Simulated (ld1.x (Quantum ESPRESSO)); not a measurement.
# Osmium: generating and testing a PAW potential

Do these settings give a usable potential? It is generated, then checked for transferability, scattering, ghosts and hardness.

The numbers are computed with ld1.x (Quantum ESPRESSO) 7.5 (PBE, scalar-relativistic, spin-unpolarised reference atom).

### Step 1. Settings

Typed settings, in words:

- element: osmium (Os, Z = 76)
- type: PAW
- frozen core: [Kr] 4d10 4f14
- valence charge: 16
- reference configuration: 5s2 5p6 5d6 6s2 6p0
- partial waves: 5s (bound): rcut 1.30, rcutus 1.70 bohr; 6s (bound): rcut 1.30, rcutus 1.70 bohr; 5p (bound): rcut 1.55, rcutus 1.85 bohr; 6p (bound, empty): rcut 1.55, rcutus 1.85 bohr; 5d (bound): rcut 1.85, rcutus 2.55 bohr; 5d channel at 0.4 Ry: rcut 1.85, rcutus 2.55 bohr
- local potential: all-electron potential smoothed inside 1.55 bohr (lloc = -1)
- core correction: not asked for
- augmentation charge: BESSEL, radius 1.35 bohr

An earlier all-electron run gives the scale for the radii.

All-electron outer shells of the reference configuration (PBE, scalar-relativistic, ld1.x):

```json
{"shell": "4d", "level (eV)": "-272.86", "outermost node (bohr)": "0.21", "outermost maximum (bohr)": "0.44"}
{"shell": "5s", "level (eV)": "-91.55", "outermost node (bohr)": "0.51", "outermost maximum (bohr)": "0.91"}
{"shell": "4f", "level (eV)": "-51.98", "outermost node (bohr)": "–", "outermost maximum (bohr)": "0.40"}
{"shell": "5p", "level (eV)": "-50.84", "outermost node (bohr)": "0.55", "outermost maximum (bohr)": "1.03"}
{"shell": "5d", "level (eV)": "-6.25", "outermost node (bohr)": "0.60", "outermost maximum (bohr)": "1.36"}
{"shell": "6s", "level (eV)": "-6.15", "outermost node (bohr)": "1.20", "outermost maximum (bohr)": "2.48"}
{"shell": "6p", "level (eV)": "-1.27", "outermost node (bohr)": "1.44", "outermost maximum (bohr)": "3.56"}
```

### Step 2. Generating the potential

Contents of Os.in:

```
 &input
   title='Os', zed=76., rel=1, dft='PBE', iswitch=3,
   config='[Xe] 4f14 5d6 6s2 6p0',
   nld=3, rlderiv=2.75, eminld=-9.0, emaxld=5.0, deld=0.04
 /
 &inputp
   pseudotype=3, lpaw=.true., tm=.true., lloc=-1, rcloc=1.55,
   nlcc=.false.,
   which_augfun='BESSEL', rmatch_augfun=1.35,
   file_pseudopw='Os.UPF', file_wfcaegen='ae.wfc', file_wfcncgen='nc.wfc', file_beta='beta', file_chi='chi', file_wfcusgen='us.wfc'
 /
6
5S  1  0   2.00   0.00  1.30  1.70  0.0
6S  2  0   2.00   0.00  1.30  1.70  0.0
5P  2  1   6.00   0.00  1.55  1.85  0.0
6P  3  1   0.00   0.00  1.55  1.85  0.0
5D  3  2   6.00   0.00  1.85  2.55  0.0
5D  3  2   0.00   0.40  1.85  2.55  0.0
 &test
   configts(1)='5s2 5p6 5d6 6s2 6p0'
 /
```

The run is started by

```console
ld1.x < Os.in > Os.out
```

The output, Os.out (without the banner and most projector matrices):

```text
     Program LD1 v.7.5
     --------------------------- All-electron run ----------------------------

     Os
     scalar relativistic calculation

     atomic number is 76.00
     dft =PBE   lsd =0 sic =0 latt =0  beta=0.20 tr2=1.0E-14
     Exchange-correlation= PBE
                           (   1   4   3   4   0   0   0)
     mesh =1275 r(mesh) =  98.91557 a.u. xmin = -7.00 dx = 0.01250
     1 Ry =  13.60569312 eV, c = 137.03599908

     n l     nl                  e(Ry)          e(Ha)          e(eV)
     1 0     1S 1( 2.00)     -5430.1462     -2715.0731    -73880.9027
     2 0     2S 1( 2.00)      -945.6987      -472.8494    -12866.8869
     2 1     2P 1( 6.00)      -823.3600      -411.6800    -11202.3830
     3 0     3S 1( 2.00)      -220.0785      -110.0393     -2994.3208
     3 1     3P 1( 6.00)      -184.1637       -92.0819     -2505.6750
     4 0     4S 1( 2.00)       -46.4449       -23.2225      -631.9155
     4 1     4P 1( 6.00)       -34.6678       -17.3339      -471.6795
     3 2     3D 1(10.00)      -144.0773       -72.0387     -1960.2717
     5 0     5S 1( 2.00)        -6.7289        -3.3645       -91.5514
     5 1     5P 1( 6.00)        -3.7366        -1.8683       -50.8392
     4 2     4D 1(10.00)       -20.0549       -10.0275      -272.8609
     4 3     4F 1(14.00)        -3.8204        -1.9102       -51.9789
     5 2     5D 1( 6.00)        -0.4597        -0.2299        -6.2549
     6 0     6S 1( 2.00)        -0.4518        -0.2259        -6.1465
     6 1     6P 1( 0.00)        -0.0933        -0.0466        -1.2693

     final scf error:  2.4E-15 reached in  25 iterations

     Etot =  -34507.716204 Ry,  -17253.858102 Ha, -469501.397054 eV

     Ekin =   38256.971299 Ry,   19128.485650 Ha,  520512.611316 eV
     Encl =  -85532.524044 Ry,  -42766.262022 Ha,-1163729.274172 eV
     Eh   =   13444.156886 Ry,    6722.078443 Ha,  182917.072883 eV
     Exc  =    -676.320346 Ry,    -338.160173 Ha,   -9201.807080 eV

     normalization and overlap integrals

     s(1S/1S) =  1.000000  <r> =   0.0177  <r2> =    0.0004  r(max) =   0.0110
     s(2S/2S) =  1.000000  <r> =   0.0749  <r2> =    0.0066  r(max) =   0.0636
     s(2P/2P) =  1.000000  <r> =   0.0673  <r2> =    0.0055  r(max) =   0.0520
     s(3S/3S) =  1.000000  <r> =   0.1939  <r2> =    0.0430  r(max) =   0.1794
     s(3P/3P) =  1.000000  <r> =   0.1945  <r2> =    0.0439  r(max) =   0.1772
     s(4S/4S) =  1.000000  <r> =   0.4318  <r2> =    0.2104  r(max) =   0.4042
     s(4P/4P) =  1.000000  <r> =   0.4594  <r2> =    0.2400  r(max) =   0.4250
     s(3D/3D) =  1.000000  <r> =   0.1762  <r2> =    0.0364  r(max) =   0.1450
     s(5S/5S) =  1.000000  <r> =   1.0059  <r2> =    1.1360  r(max) =   0.9110
     s(5P/5P) =  1.000000  <r> =   1.1696  <r2> =    1.5498  r(max) =   1.0323
     s(4D/4D) =  1.000000  <r> =   0.4890  <r2> =    0.2767  r(max) =   0.4357
     s(4F/4F) =  1.000000  <r> =   0.5565  <r2> =    0.3822  r(max) =   0.4042
     s(5D/5D) =  1.000000  <r> =   1.8168  <r2> =    3.9997  r(max) =   1.3590
     s(6S/6S) =  1.000000  <r> =   2.9803  <r2> =   10.1824  r(max) =   2.4763
     s(6P/6P) =  1.000000  <r> =   4.6965  <r2> =   26.2011  r(max) =   3.5582

     ------------------------ End of All-electron run ------------------------

     --------------------- Generating PAW atomic setup --------------------

      Generating local potential from pseudized AE potential:
      Matching radius rcloc =   1.5500

      Local pseudo, rcloc= 1.559 Estimated cut-off energy=    10.41 Ry

      Computing core charge for PAW:

       r > 0.80 : true rho core
       r < 0.80 : rho core = a sin(br)/r    a=  42.15  b=   3.32

      Integrated core pseudo-charge :  13.79
      Wfc-us  5S rcutus= 1.681  Estimated cut-off energy=    19.87 Ry
      Wfc-us  6S rcutus= 1.681  Estimated cut-off energy=    40.12 Ry
      Wfc-us  5P rcutus= 1.858  Estimated cut-off energy=    24.90 Ry
      Wfc-us  6P rcutus= 1.858  Estimated cut-off energy=    45.91 Ry
      Wfc-us  5D rcutus= 2.571  Estimated cut-off energy=    17.84 Ry
      Wfc-us  5D rcutus= 2.571  Estimated cut-off energy=    29.83 Ry

     Required augmentation: BESSEL   radius:    1.350000
     Suggested rho cutoff for augmentation:  53.76 Ry

     Estimated PAW energy = -832.636997 Ryd

     The PAW screened D coefficients
    10.97751     6.39641     0.00000     0.00000     0.00000     0.00000
     6.39641     3.16089     0.00000     0.00000     0.00000     0.00000
     0.00000     0.00000     0.87160     1.23865     0.00000     0.00000
     0.00000     0.00000     1.23865     0.46556     0.00000     0.00000
     0.00000     0.00000     0.00000     0.00000    -0.26709     0.09755
     0.00000     0.00000     0.00000     0.00000     0.09755     0.06903

     The PAW descreened D coefficients (US)
     4.15283     0.93823     0.00000     0.00000     0.00000     0.00000
     0.93823    -0.15231     0.00000     0.00000     0.00000     0.00000
     0.00000     0.00000     3.56445    -0.70758     0.00000     0.00000
     0.00000     0.00000    -0.70758    -0.90883     0.00000     0.00000
     0.00000     0.00000     0.00000     0.00000     6.87679     2.43095
     0.00000     0.00000     0.00000     0.00000     2.43095    -0.50612

     ------------------- End of pseudopotential generation -------------------

     [... the all-electron block is printed once more ...]


     Computing logarithmic derivative in   2.75395
     Computing logarithmic derivative in   2.75395
     Computing the partial wave expansion
     R is outside the sphere for l=    0 j= 0.00
     R is outside the sphere for l=    0 j= 0.00
     R is outside the sphere for l=    1 j= 0.00
     R is outside the sphere for l=    1 j= 0.00
     R is outside the sphere for l=    2 j= 0.00
     R is outside the sphere for l=    2 j= 0.00

     ---------------------- Testing the pseudopotential ----------------------

     Os
     scalar relativistic calculation

     atomic number is 76.00   valence charge is 16.00
     dft = SLA  PW   PBX  PBC   lsd =0 sic =0 latt =0  beta=0.20 tr2=1.0E-14
     mesh =1275 r(mesh) =  98.91557 xmin = -7.00 dx = 0.01250

     n l     nl             e AE (Ry)        e PS (Ry)    De AE-PS (Ry)
     1 0     5S   1( 2.00)       -6.72891       -6.72883       -0.00007
     2 1     5P   1( 6.00)       -3.73661       -3.73656       -0.00005
     3 2     5D   1( 6.00)       -0.45972       -0.45970       -0.00003
     2 0     6S   1( 2.00)       -0.45176       -0.45175       -0.00001
     3 1     6P   1( 0.00)       -0.09329       -0.09329       -0.00000

     eps = 7.3E-15  iter =  9

     Etot =  -34507.716204 Ry,  -17253.858102 Ha, -469501.397054 eV
     Etotps =  -832.636970 Ry,    -416.318485 Ha,  -11328.603097 eV

     Ekin =     326.932934 Ry,     163.466467 Ha,    4448.149166 eV
     Encl =    -632.315216 Ry,    -316.157608 Ha,   -8603.086789 eV
     Ehrt =     149.065883 Ry,      74.532942 Ha,    2028.144664 eV
     Ecxc =    -676.320571 Ry,    -338.160285 Ha,   -9201.810138 eV

     ---------------------- End of pseudopotential test ----------------------
```

It took 1.9 s on 1 thread of Neoverse-V2, shared host. This counts the later configuration tests of the new file too.

Partial waves on a coarse radial grid (AE all-electron, PS pseudo):

```csv
r (bohr),6p AE,6p PS,5d AE,5d PS
0.128,-0.0767,-0.0286,0.2327,0.0011
0.255,0.0486,-0.1055,-0.1864,0.0085
0.382,0.1137,-0.2097,-0.3679,0.0277
0.510,0.0247,-0.3141,-0.2010,0.0624
0.638,-0.0913,-0.3906,0.0834,0.1140
0.765,-0.1682,-0.4206,0.3479,0.1807
0.893,-0.1955,-0.3992,0.5513,0.2598
1.020,-0.1817,-0.3342,0.6863,0.3448
1.148,-0.1398,-0.2406,0.7649,0.4302
1.275,-0.0824,-0.1385,0.7995,0.5080
1.402,-0.0178,-0.0421,0.8032,0.5728
1.530,0.0486,0.0418,0.7861,0.6205
1.658,0.1127,0.1119,0.7556,0.6481
1.785,0.1719,0.1719,0.7175,0.6553
1.912,0.2256,0.2256,0.6753,0.6445
2.040,0.2740,0.2740,0.6312,0.6191
2.168,0.3165,0.3165,0.5871,0.5840
2.295,0.3530,0.3530,0.5445,0.5443
2.422,0.3842,0.3842,0.5036,0.5037
2.550,0.4107,0.4107,0.4645,0.4645
2.678,0.4327,0.4327,0.4276,0.4276
2.805,0.4504,0.4504,0.3934,0.3934
2.932,0.4644,0.4644,0.3616,0.3616
3.060,0.4752,0.4752,0.3317,0.3317
3.188,0.4829,0.4829,0.3041,0.3041
3.315,0.4880,0.4880,0.2788,0.2788
```

### Step 3. Testing the new file in other configurations

Contents of Os.test.in:

```
 &input
   title='Os', zed=76., rel=1, dft='PBE', iswitch=2,
   config='[Xe] 4f14 5d6 6s2 6p0'
 /
 &test
   file_pseudo='Os.UPF', nconf=8,
   configts(1)='5s2 5p6 5d6 6s2 6p0',
   configts(2)='5s2 5p6 5d6 6s1 6p0',
   configts(3)='5s2 5p6 5d6 6s0 6p0',
   configts(4)='5s2 5p6 5d5 6s0 6p0',
   configts(5)='5s2 5p6 5d7 6s1 6p0',
   configts(6)='5s2 5p6 5d4 6s0 6p0',
   configts(7)='5s2 5p6 5d6 6s0 6p2',
   configts(8)='5s2 5p6 5d6 6s0 6p1'
 /
```

The run is started by

```console
ld1.x < Os.test.in > Os.test.out
```

Os.test.out, the pseudopotential blocks:

```text
     ---------------------- Testing the pseudopotential ----------------------

     Os
     scalar relativistic calculation

     atomic number is 76.00   valence charge is 16.00
     dft =SLA  PW   PBX  PBC   lsd =0 sic =0 latt =0  beta=0.20 tr2=1.0E-14
     mesh =1275 r(mesh) =  98.91557 xmin = -7.00 dx = 0.01250

     n l     nl             e AE (Ry)        e PS (Ry)    De AE-PS (Ry)
     1 0     5S   1( 2.00)       -6.72891       -6.72883       -0.00007
     2 1     5P   1( 6.00)       -3.73661       -3.73656       -0.00005
     3 2     5D   1( 6.00)       -0.45972       -0.45970       -0.00003
     2 0     6S   1( 2.00)       -0.45176       -0.45175       -0.00001
     3 1     6P   1( 0.00)       -0.09329       -0.09329       -0.00000

     eps = 2.1E-15  iter = 10

     Etot =  -34507.716204 Ry,  -17253.858102 Ha, -469501.397053 eV
     Etotps =  -832.636970 Ry,    -416.318485 Ha,  -11328.603101 eV

     Ekin =     326.932930 Ry,     163.466465 Ha,    4448.149117 eV
     Encl =    -632.315213 Ry,    -316.157607 Ha,   -8603.086745 eV
     Ehrt =     149.065883 Ry,      74.532942 Ha,    2028.144662 eV
     Ecxc =    -676.320571 Ry,    -338.160285 Ha,   -9201.810135 eV

     ---------------------- End of pseudopotential test ----------------------

     ---------------------- Testing the pseudopotential ----------------------

     Os
     scalar relativistic calculation

     atomic number is 76.00   valence charge is 16.00
     dft =SLA  PW   PBX  PBC   lsd =0 sic =0 latt =0  beta=0.20 tr2=1.0E-14
     mesh =1275 r(mesh) =  98.91557 xmin = -7.00 dx = 0.01250

     n l     nl             e AE (Ry)        e PS (Ry)    De AE-PS (Ry)
     1 0     5S   1( 2.00)       -7.32049       -7.31553       -0.00496
     2 1     5P   1( 6.00)       -4.33036       -4.32645       -0.00391
     3 2     5D   1( 6.00)       -1.03916       -1.03929        0.00014
     2 0     6S   1( 1.00)       -0.96585       -0.96561       -0.00025
     3 1     6P   1( 0.00)       -0.52175       -0.52162       -0.00013

     eps = 3.8E-15  iter = 16

     Etot =  -34507.012330 Ry,  -17253.506165 Ha, -469491.820349 eV
     Etotps =  -831.932949 Ry,    -415.966474 Ha,  -11319.024397 eV
     dEtot_ae =       0.703875 Ry
     dEtot_ps =       0.704022 Ry,   Delta E=      -0.000147 Ry

     Ekin =     326.788511 Ry,     163.394256 Ha,    4446.184198 eV
     Encl =    -622.761094 Ry,    -311.380547 Ha,   -8473.096336 eV
     Ehrt =     139.986169 Ry,      69.993084 Ha,    1904.608852 eV
     Ecxc =    -675.946534 Ry,    -337.973267 Ha,   -9196.721112 eV

     ---------------------- End of pseudopotential test ----------------------

     ---------------------- Testing the pseudopotential ----------------------

     Os
     scalar relativistic calculation

     atomic number is 76.00   valence charge is 16.00
     dft =SLA  PW   PBX  PBC   lsd =0 sic =0 latt =0  beta=0.20 tr2=1.0E-14
     mesh =1275 r(mesh) =  98.91557 xmin = -7.00 dx = 0.01250

     n l     nl             e AE (Ry)        e PS (Ry)    De AE-PS (Ry)
     1 0     5S   1( 2.00)       -7.98976       -7.98092       -0.00885  !
     2 1     5P   1( 6.00)       -5.00008       -4.99296       -0.00713  !
     3 2     5D   1( 6.00)       -1.68483       -1.68576        0.00093
     2 0     6S   1( 0.00)       -1.52855       -1.52831       -0.00024
     3 1     6P   1( 0.00)       -1.01023       -1.00994       -0.00029

     eps = 5.4E-15  iter = 18

     Etot =  -34505.769134 Ry,  -17252.884567 Ha, -469474.905810 eV
     Etotps =  -830.689666 Ry,    -415.344833 Ha,  -11302.108672 eV
     dEtot_ae =       1.947070 Ry
     dEtot_ps =       1.947305 Ry,   Delta E=      -0.000234 Ry

     Ekin =     325.968270 Ry,     162.984135 Ha,    4435.024252 eV
     Encl =    -611.496854 Ry,    -305.748427 Ha,   -8319.838540 eV
     Ehrt =     130.370327 Ry,      65.185163 Ha,    1773.778659 eV
     Ecxc =    -675.531409 Ry,    -337.765704 Ha,   -9191.073043 eV

     ---------------------- End of pseudopotential test ----------------------

     ---------------------- Testing the pseudopotential ----------------------

     Os
     scalar relativistic calculation

     atomic number is 76.00   valence charge is 16.00
     dft =SLA  PW   PBX  PBC   lsd =0 sic =0 latt =0  beta=0.20 tr2=1.0E-14
     mesh =1275 r(mesh) =  98.91557 xmin = -7.00 dx = 0.01250

     n l     nl             e AE (Ry)        e PS (Ry)    De AE-PS (Ry)
     1 0     5S   1( 2.00)       -8.98368       -8.99919        0.01551  !
     2 1     5P   1( 6.00)       -5.97399       -5.98559        0.01160  !
     3 2     5D   1( 5.00)       -2.57129       -2.56820       -0.00310
     2 0     6S   1( 0.00)       -2.23706       -2.23734        0.00027
     3 1     6P   1( 0.00)       -1.62213       -1.62294        0.00080

     eps = 1.6E-15  iter = 33

     Etot =  -34503.648948 Ry,  -17251.824474 Ha, -469446.059215 eV
     Etotps =  -828.569712 Ry,    -414.284856 Ha,  -11273.265228 eV
     dEtot_ae =       4.067256 Ry
     dEtot_ps =       4.067259 Ry,   Delta E=      -0.000002 Ry

     Ekin =     318.791510 Ry,     159.395755 Ha,    4337.379461 eV
     Encl =    -590.229670 Ry,    -295.114835 Ha,   -8030.483759 eV
     Ehrt =     117.261810 Ry,      58.630905 Ha,    1595.428198 eV
     Ecxc =    -674.393362 Ry,    -337.196681 Ha,   -9175.589128 eV

     ---------------------- End of pseudopotential test ----------------------

     ---------------------- Testing the pseudopotential ----------------------

     Os
     scalar relativistic calculation

     atomic number is 76.00   valence charge is 16.00
     dft =SLA  PW   PBX  PBC   lsd =0 sic =0 latt =0  beta=0.20 tr2=1.0E-14
     mesh =1275 r(mesh) =  98.91557 xmin = -7.00 dx = 0.01250

     n l     nl             e AE (Ry)        e PS (Ry)    De AE-PS (Ry)
     1 0     5S   1( 2.00)       -6.55523       -6.54133       -0.01390  !
     2 1     5P   1( 6.00)       -3.57437       -3.56360       -0.01077  !
     3 2     5D   1( 7.00)       -0.34575       -0.34604        0.00029
     2 0     6S   1( 1.00)       -0.39912       -0.39873       -0.00040
     3 1     6P   1( 0.00)       -0.07264       -0.07256       -0.00008

     eps = 4.4E-15  iter = 28

     Etot =  -34507.692899 Ry,  -17253.846450 Ha, -469501.079967 eV
     Etotps =  -832.613745 Ry,    -416.306872 Ha,  -11328.287099 eV
     dEtot_ae =       0.023305 Ry
     dEtot_ps =       0.023226 Ry,   Delta E=       0.000080 Ry

     Ekin =     328.561514 Ry,     164.280757 Ha,    4470.307130 eV
     Encl =    -635.897699 Ry,    -317.948849 Ha,   -8651.828949 eV
     Ehrt =     151.380906 Ry,      75.690453 Ha,    2059.642158 eV
     Ecxc =    -676.658466 Ry,    -338.329233 Ha,   -9206.407439 eV

     ---------------------- End of pseudopotential test ----------------------
```

3 tests gave no usable energy difference (5s2 5p6 5d4 6s0 6p0; 5s2 5p6 5d6 6s0 6p2; 5s2 5p6 5d6 6s0 6p1); the test run stopped with "negative rho".

Excitation and ionisation energies from 5s2 5p6 5d6 6s2 6p0, with the error of the potential.

```csv
valence configuration,charge,ΔE all-electron (eV),error AE − PS (meV)
5s2 5p6 5d6 6s1 6p0,+1,9.577,-2.0
5s2 5p6 5d6 6s0 6p0,+2,26.491,-3.2
5s2 5p6 5d5 6s0 6p0,+3,55.338,0.0
5s2 5p6 5d7 6s1 6p0,0,0.317,+1.1
```

### Step 4. Does it scatter like the atom?

Taken from the files of the generation run. The phase is arctan(r·u′/u) with u = r·R, unwrapped, with energies in Ry. A pole is an energy at which the radial function vanishes at the test radius. The pseudo phase is shifted by a multiple of π to meet the all-electron one at the reference energy. Levels narrower than the energy grid can be missing from the poles. Left out: p, d, where the overlap operator is not positive , so their phases aren't trusted. The last column is the largest difference on the grid between −1 and +1 Ry.

| channel | radius (bohr) | reference (Ry) | poles AE | poles PS | window around the reference with phases within 0.05 rad (Ry) | largest difference near zero (rad) |
| --- | --- | --- | --- | --- | --- | --- |
| s | 2.75 | -0.45 | -6.74, 1.41 | -6.74, 1.41 | the whole range | 0.000 |

Phases (rad) along the scan:

```
E (Ry)    s AE    s PS
 -9.00   1.442   1.442
 -8.52   1.438   1.438
 -8.04   1.433   1.433
 -7.56   1.427   1.427
 -7.08   1.419   1.419
 -6.60  -1.711  -1.711
 -6.12  -1.728  -1.728
 -5.64  -1.738  -1.738
 -5.16  -1.748  -1.748
 -4.68  -1.759  -1.759
 -4.20  -1.774  -1.774
 -3.72  -1.791  -1.791
 -3.24  -1.814  -1.814
 -2.76  -1.846  -1.846
 -2.28  -1.893  -1.893
 -1.80  -1.972  -1.972
 -1.32  -2.132  -2.132
 -0.84  -2.587  -2.587
 -0.36  -3.763  -3.763
  0.12  -4.371  -4.370
  0.60  -4.570  -4.570
  1.08  -4.667  -4.667
  1.56  -4.730  -4.730
  2.04  -4.779  -4.779
  2.52  -4.824  -4.824
  3.00  -4.874  -4.874
  3.48  -4.939  -4.938
  3.96  -5.040  -5.037
  4.44  -5.240  -5.233
  4.92  -5.795  -5.769
```

### Step 5. Plane-wave convergence, by spherical Bessel functions

A separate test, outside the generator: the pseudo-atom's Hamiltonian at the reference potential is diagonalised in spherical Bessel functions j_l(qr) that vanish at 20 bohr, with q² up to the cutoff.

No cutoffs are read. The overlap operator is not positive in p, d (lowest eigenvalue -1.901), so the test is not defined there. The ghost test is not conclusive.

### Step 6. Results

| quantity | value |
| --- | --- |
| cutoffs | not determined |
| bound ghosts | not determined |
| largest test error (AE − PS) | -3.2 meV, for 5s2 5p6 5d6 6s0 6p0 (3 tests unsolved) |
| largest phase difference near zero energy, channels read | 0.000 rad |
| lowest eigenvalue of the overlap (Bessel basis) | -1.901 (d) |

**Reading.** The overlap operator is not positive definite in p, d, so a plane-wave run would break down once the basis is large enough. The worst unpolarised test, 5s2 5p6 5d6 6s0 6p0, is off by 3.2 meV on 26.5 eV; by total energies transferability rates as very good where solved. The test run broke off, so later configurations gave nothing; the verdict rests on few tests. No cutoffs are read. Ghosts could not be judged. Near zero energy the phases of the channels with partial waves that could be evaluated agree within 0.001 rad. All of this concerns the isolated atom, not yet a solid.
